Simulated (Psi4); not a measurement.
# Si2H4ClF (SMILES F[SiH]([SiH3])Cl) at CAM-B3LYP/def2-SVP

Aim: the energy change on altering one bond length of Si2H4ClF at CAM-B3LYP/def2-SVP, from 2 runs. 

The results are computed with Psi4 1.11.

1 further run of the same task is left out (set aside as unsound or not needed).

## 1. The molecule

Si2H4ClF: 8 atoms, total charge 0, spin state singlet. As SMILES, `F[SiH]([SiH3])Cl`. The coordinates come from a PBE0-D4/def2-TZVP relaxation.

Bond lengths: F1–Si2 1.597 Å, Si2–Si3 2.339 Å, Si2–Cl4 2.049 Å, Si2–H5 1.481 Å, Si3–H6 1.487 Å, Si3–H7 1.486 Å, Si3–H8 1.485 Å. Some angles: F1–Si2–Si3 109.8°, F1–Si2–Cl4 107.9°, Si3–Si2–Cl4 109.0°, F1–Si2–H5 107.2°, Si3–Si2–H5 115.4°, Cl4–Si2–H5 107.3°, Si2–Si3–H6 110.0°, Si2–Si3–H7 108.3°, Si2–Si3–H8 109.2°, H6–Si3–H7 109.5°.

## 2. A single-point energy at CAM-B3LYP/def2-SVP

Contents of clfh4si2.inp:

```
memory 1600 mb

molecule m {
  0 1
  F     -2.51144602     3.39545990     0.30462385
  Si    -0.72357613     1.53596939    -1.26177013
  Si     1.01856238    -1.49855282     1.43864850
  Cl    -2.89902885    -0.24585337    -3.92288246
  H      1.12741061     3.12825263    -2.63106568
  H      2.56190171    -0.24774309     3.42475066
  H      2.65223062    -3.20081811    -0.08390384
  H     -1.05182156    -2.97461789     2.62596342
  units au
  symmetry c1
}

set globals {
  basis def2-SVP
  puream true
  e_convergence 1e-09
  d_convergence 1e-08
  scf_type pk
  dft_radial_points 99
  dft_spherical_points 590
}

e, wfn = energy('cam-b3lyp', return_wfn=True)
oeprop(wfn, 'DIPOLE', 'QUADRUPOLE', 'WIBERG_LOWDIN_INDICES', title='CAM-B3LYP')
```

Launch:

```bash
$ psi4 -i clfh4si2.inp -o clfh4si2.out -n 1
```

clfh4si2.out:

```text
[...]
  Running in c1 symmetry.
[...]
  Nuclear repulsion =  276.204993575526203
[...]
  Multiplicity = 1
[...]
  Nalpha       = 29
  Nbeta        = 29
[...]
    Number of basis functions: 88
[...]
   @RKS iter   1: -1141.05970816858871   -4.58485e-01   4.32315e-03 DIIS/ADIIS
[...]
   @RKS iter  11: -1141.11669909135844   -6.82121e-13   2.67059e-09 DIIS
[...]
    Orbital Energies [Eh]
    ---------------------
    Doubly Occupied:
       1A   -101.573838     2A    -66.262120     3A    -66.193241
       4A    -24.760861     5A     -9.530650     6A     -7.297932
       7A     -7.292045     8A     -7.291595     9A     -5.427627
      10A     -5.368711    11A     -3.792195    12A     -3.790063
      13A     -3.787098    14A     -3.730452    15A     -3.730231
      16A     -3.730168    17A     -1.255048    18A     -0.914414
      19A     -0.659897    20A     -0.608947    21A     -0.535312
      22A     -0.528592    23A     -0.516588    24A     -0.446723
      25A     -0.431161    26A     -0.425164    27A     -0.413239
      28A     -0.397534    29A     -0.352493
[...]
  @RKS Final Energy: -1141.11669909135844
   => Energetics <=
    Nuclear Repulsion Energy =            276.2049935755262027
    One-Electron Energy =               -2129.5263467273125571
    Two-Electron Energy =                 774.4975189381694918
    DFT Exchange-Correlation Energy =     -62.2928648777417919
    Empirical Dispersion Energy =           0.0000000000000000
    VV10 Nonlocal Energy =                  0.0000000000000000
    Total Energy =                      -1141.1166990913586687
[...]
 Multipole Moments:
 ------------------------------------------------------------------------------------
     Multipole            Electronic (a.u.)      Nuclear  (a.u.)        Total (a.u.)
 ------------------------------------------------------------------------------------
 L = 1.  Multiply by 2.5417464519 to convert [e a0] to [Debye]
 Dipole X            :         -5.9286531            6.5030866            0.5744336
 Dipole Y            :          3.5023960           -3.6919599           -0.1895639
 Dipole Z            :         -4.3475609            4.5109509            0.1633899
 Magnitude           :                                                    0.6265817
 L = 2.  Multiply by 1.3450342976 to convert [e a0^2] to [Debye ang]
 Quadrupole XX       :       -205.2560184          170.9211624          -34.3348560
 Quadrupole XY       :         79.8374591          -79.0153280            0.8221311
[...]
```

Wall time 15 s (1 thread of AMD EPYC 9R45 (Zen 5), shared host); peak memory 0.81 GiB.

## 3. The distorted shape, same level

Contents of run.py:

```python
import psi4

psi4.set_memory('1600 MB')
psi4.set_num_threads(1)
psi4.set_output_file('clfh4si2.out', False)

geom = psi4.geometry("""
0 1
F     -1.475946     1.670392     0.269905
Si    -0.529846     0.686392    -0.558995
Si     0.392054    -0.919408     0.870005
Cl    -1.681046    -0.256508    -1.967195
H      0.596600     1.655400    -1.392300
H      1.208754    -0.257508     1.921005
H      1.256554    -1.820208     0.064305
H     -0.703546    -1.700508     1.498305
units angstrom
symmetry c1
no_reorient
no_com
""")

psi4.set_options({
    'basis': 'def2-SVP',
    'reference': 'rks',
    'puream': True,
    'e_convergence': 1e-09,
    'd_convergence': 1e-08,
    'scf_type': 'pk',
    'dft_radial_points': 99,
    'dft_spherical_points': 590,
})

E = psi4.energy('CAM-B3LYP', molecule=geom)
print('E =', round(E, 9))
for k, v in sorted(psi4.core.scalar_variables().items()):
    print(f'{k:45s} {v:18.10f}')
```

Launch:

```bash
$ python run.py
```

clfh4si2.out:

```text
[...]
  Running in c1 symmetry.
[...]
  Nuclear repulsion =  275.122489820201224
[...]
  Multiplicity = 1
[...]
  Nalpha       = 29
  Nbeta        = 29
[...]
    Number of basis functions: 88
[...]
   @RKS iter   1: -1141.04606960535648   -5.06123e-01   4.35192e-03 ADIIS/DIIS
[...]
   @RKS iter  11: -1141.10446226654562   -1.81899e-12   3.06581e-09 DIIS
[...]
    Orbital Energies [Eh]
    ---------------------
    Doubly Occupied:
       1A   -101.577023     2A    -66.275205     3A    -66.197019
       4A    -24.764790     5A     -9.533763     6A     -7.301107
       7A     -7.295099     8A     -7.294712     9A     -5.437332
      10A     -5.372322    11A     -3.801958    12A     -3.799868
      13A     -3.797197    14A     -3.734189    15A     -3.733784
      16A     -3.733734    17A     -1.258499    18A     -0.916988
      19A     -0.659619    20A     -0.608536    21A     -0.531681
      22A     -0.530419    23A     -0.516290    24A     -0.441197
      25A     -0.433368    26A     -0.421818    27A     -0.415597
      28A     -0.398199    29A     -0.349891
[...]
  @RKS Final Energy: -1141.10446226654562
   => Energetics <=
    Nuclear Repulsion Energy =            275.1224898202012241
    One-Electron Energy =               -2127.1873870731565148
    Two-Electron Energy =                 773.2149816840354788
    DFT Exchange-Correlation Energy =     -62.2545466976258837
    Empirical Dispersion Energy =           0.0000000000000000
    VV10 Nonlocal Energy =                  0.0000000000000000
    Total Energy =                      -1141.1044622665456245
[...]
 Multipole Moments:
 ------------------------------------------------------------------------------------
     Multipole            Electronic (a.u.)      Nuclear  (a.u.)        Total (a.u.)
 ------------------------------------------------------------------------------------
 L = 1.  Multiply by 2.5417464519 to convert [e a0] to [Debye]
 Dipole X            :         78.7935809          -78.2951744            0.4984065
 Dipole Y            :        -10.2887348            9.9925770           -0.2961578
 Dipole Z            :         46.6646711          -46.4262529            0.2384183
 Magnitude           :                                                    0.6268666
[...]
```

The script printed:

```text
E = -1141.104462267
CURRENT ENERGY                                  -1141.1044622665
CURRENT REFERENCE ENERGY                        -1141.1044622665
DD SOLVATION ENERGY                                 0.0000000000
DFT FUNCTIONAL TOTAL ENERGY                     -1141.1044622665
DFT TOTAL ENERGY                                -1141.1044622665
DFT VV10 ENERGY                                     0.0000000000
DFT XC ENERGY                                     -62.2545466976
GRID ELECTRONS ALPHA                               28.9999991720
GRID ELECTRONS BETA                                28.9999991720
GRID ELECTRONS TOTAL                               57.9999983440
NUCLEAR REPULSION ENERGY                          275.1224898202
ONE-ELECTRON ENERGY                             -2127.1873870732
PCM POLARIZATION ENERGY                             0.0000000000
PE ENERGY                                           0.0000000000
SCF ITERATION ENERGY                            -1141.1044622665
SCF ITERATIONS                                     11.0000000000
SCF TOTAL ENERGY                                -1141.1044622665
TWO-ELECTRON ENERGY                               773.2149816840
XC GRID RADIAL POINTS                              99.0000000000
XC GRID SPHERICAL POINTS                          590.0000000000
XC GRID TOTAL POINTS                           441525.0000000000
```

Run time: 12 s. Hardware: 1 thread of AMD EPYC 9R45 (Zen 5), shared host; peak memory 0.8 GiB.

## 4. Results

At CAM-B3LYP/def2-SVP:

| quantity | value |
| --- | --- |
| first shape: total energy | -1141.11670 Eh |
| first shape: dipole moment | 1.59 D |
| first shape: HOMO energy | -9.59 eV |
| first shape: LUMO energy | 0.90 eV |
| first shape: HOMO–LUMO gap | 10.50 eV |
| distorted shape: total energy | -1141.10446 Eh |
| distorted shape: dipole moment | 1.59 D |
| distorted shape: HOMO energy | -9.52 eV |
| distorted shape: LUMO energy | 0.81 eV |
| distorted shape: HOMO–LUMO gap | 10.33 eV |
| energy change with the Si2–H5 bond stretched from 1.481 to 1.704 Å | 0.333 eV |

With the Si2–H5 bond stretched from 1.481 to 1.704 Å the energy rises by 0.33 eV (32.1 kJ/mol). The first shape isn't relaxed at this level, so the change isn't measured from a minimum.
